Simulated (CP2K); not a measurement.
# CH7FOSi2 (SMILES CO[SiH](F)[SiH3]) at IPEA1-xTB

Wanted: energy and forces of CH7FOSi2. 

The calculation is run with CP2K 2026.2.

1 further run of the same task is left out (set aside as unsound or not needed).

### Step 1. The system as given

The species is CH7FOSi2 (12 atoms), meant as a singlet with charge 0. SMILES: `CO[SiH](F)[SiH3]`. The shape comes from a force field and isn't a relaxed structure. This is one conformer, not always the lowest.

Bond lengths: C1–O2 1.413 Å, O2–Si3 1.644 Å, Si3–F4 1.577 Å, Si3–Si5 2.328 Å, C1–H6 1.069 Å, C1–H7 1.141 Å, C1–H8 1.043 Å, Si3–H9 1.554 Å, Si5–H10 1.494 Å, Si5–H11 1.470 Å, Si5–H12 1.451 Å. Some angles: C1–O2–Si3 115.6°, O2–Si3–F4 111.2°, O2–Si3–Si5 112.7°, F4–Si3–Si5 110.1°, O2–C1–H6 113.4°, O2–C1–H7 104.3°, O2–C1–H8 111.9°, O2–Si3–H9 107.1°, F4–Si3–H9 104.9°, Si5–Si3–H9 110.6°.

### Step 2. Energy and gradient at IPEA1-xTB

File job.inp:

```
&GLOBAL
 PROJECT_NAME job
 RUN_TYPE ENERGY_FORCE
 PRINT_LEVEL MEDIUM
&END GLOBAL

&FORCE_EVAL
 METHOD QUICKSTEP
 &DFT
  CHARGE 0
  MULTIPLICITY 1
  &QS
   METHOD XTB
   EPS_DEFAULT 1.0E-10
   &XTB
    GFN_TYPE TBLITE
    &TBLITE
     METHOD IPEA1
    &END TBLITE
    CHECK_ATOMIC_CHARGES F
   &END XTB
  &END QS
  &POISSON
   PERIODIC NONE
   POISSON_SOLVER ANALYTIC
  &END POISSON
  &SCF
   SCF_GUESS ATOMIC
   EPS_SCF 1.0E-06
   MAX_SCF 66
   ADDED_MOS 2
   MAX_DIIS 12
   &DIAGONALIZATION
    ALGORITHM STANDARD
   &END DIAGONALIZATION
   &MIXING
    METHOD DIRECT_P_MIXING
    ALPHA 0.2
   &END MIXING
  &END SCF
  &PRINT
   &MOMENTS
    PERIODIC F
    REFERENCE COM
    MAX_MOMENT 1
   &END MOMENTS
   &MO ON
    ENERGIES T
    OCCUPATION_NUMBERS T
    NDIGITS 6
    &EACH
     QS_SCF 0
    &END EACH
    ADD_LAST NUMERIC
   &END MO
   &HIRSHFELD OFF
   &END HIRSHFELD
  &END PRINT
 &END DFT
 &SUBSYS
  &CELL
   ABC [angstrom] 15 13.4 15.5
   PERIODIC NONE
  &END CELL
  &COORD
   UNIT bohr
   C     -2.9872791     0.3923071     3.0632460
   O     -1.6752422     1.0750652     0.8405502
   Si     0.8868485    -0.5733429     0.2362158
   F      0.4108265    -3.4880565     0.6387274
   Si     2.4626911     0.1557134    -3.8051525
   H     -1.9496304     0.7691185     4.7547399
   H     -4.6428681     1.7701065     3.1482837
   H     -3.7420357    -1.4246645     2.9421146
   H      2.8799426     0.1538237     2.2665375
   H      3.1140797     2.8897692    -4.0808636
   H      4.7811961    -1.3154384    -4.2282622
   H      0.6067911    -0.5083363    -5.7120752
  &END COORD
  &TOPOLOGY
   &CENTER_COORDINATES
   &END CENTER_COORDINATES
  &END TOPOLOGY
 &END SUBSYS
 &PRINT
  &FORCES ON
  &END FORCES
 &END PRINT
&END FORCE_EVAL
```

The run is started by

```console
$ OMP_NUM_THREADS=1 cp2k.psmp -i job.inp > job.out 2>&1
```

Standard output:

```text
CP2K| version string:                                       CP2K version 2026.2
[...]
 GLOBAL| Method name                                                        CP2K
[...]
 GLOBAL| Run type                                                   ENERGY_FORCE
[...]
                             - Atoms:                                         12
[...]
                             - Spherical basis functions:                     47
[...]
 Number of electrons:                                                         32
[...]
  *** SCF run converged in    16 steps ***
[...]
  Fermi energy:                                                -0.29670826696357
[...]
 TB_DIPOLE| Moment [Debye]         -0.20228435       0.26528077       0.87834328
 TB_DIPOLE| Derivative [a.u.]       0.00000000       0.00000000       0.00000000
[...]
 ENERGY| Total FORCE_EVAL ( QS ) energy [hartree]            -20.455736516208493
 FORCES| Atomic forces [hartree/bohr]
 FORCES|   Atom     x               y               z               |f|
 FORCES|      1 -5.22190932E-02  8.12685539E-02 -5.57960225E-03   9.67602372E-02
 FORCES|      2  4.00858267E-02 -3.02952149E-02 -7.01730525E-03   5.07337769E-02
 FORCES|      3  2.21440778E-02  4.14868177E-02  7.70582019E-03   4.76539179E-02
 FORCES|      4 -1.93440941E-03 -8.87189457E-03  4.00862797E-03   9.92580230E-03
 FORCES|      5  2.68098993E-03  1.04816570E-02  6.76695166E-03   1.27610530E-02
 FORCES|      6  1.56458101E-02 -6.91191422E-03  1.35404947E-02   2.18153828E-02
 FORCES|      7  1.71534371E-02 -2.17706026E-02  2.29939653E-03   2.78116301E-02
 FORCES|      8 -9.81825748E-03 -4.12302891E-02  2.91503444E-03   4.24833185E-02
 FORCES|      9 -2.56338076E-02 -1.34407047E-02 -2.31879249E-02   3.70867159E-02
 FORCES|     10 -3.54782757E-03 -2.14977495E-02 -2.22428896E-03   2.19017756E-02
 FORCES|     11 -1.21441918E-02  8.31666936E-03 -2.21501509E-04   1.47206470E-02
 FORCES|     12  7.58744557E-03  2.46467173E-03  9.94297393E-04   8.03943806E-03
 FORCES| Sum     4.64905892E-16 -1.42247325E-16  1.47451495E-17
[...]
```

It took 0.3 s on 1 thread of Arm Neoverse V1, shared host.

### Step 3. Summary of results

Level: IPEA1-xTB.

| quantity | value |
| --- | --- |
| total energy | -20.45574 Eh |
| dipole moment (from atomic charges alone) | 0.94 D |
| HOMO energy | -11.48 eV |
| LUMO energy | -7.20 eV |
| HOMO–LUMO gap | 4.29 eV |
| largest force on an atom | 4.976 eV/Å |

What this shows: The largest force is 4.98 eV/Å: the shape isn't a stationary point for this species at this level.
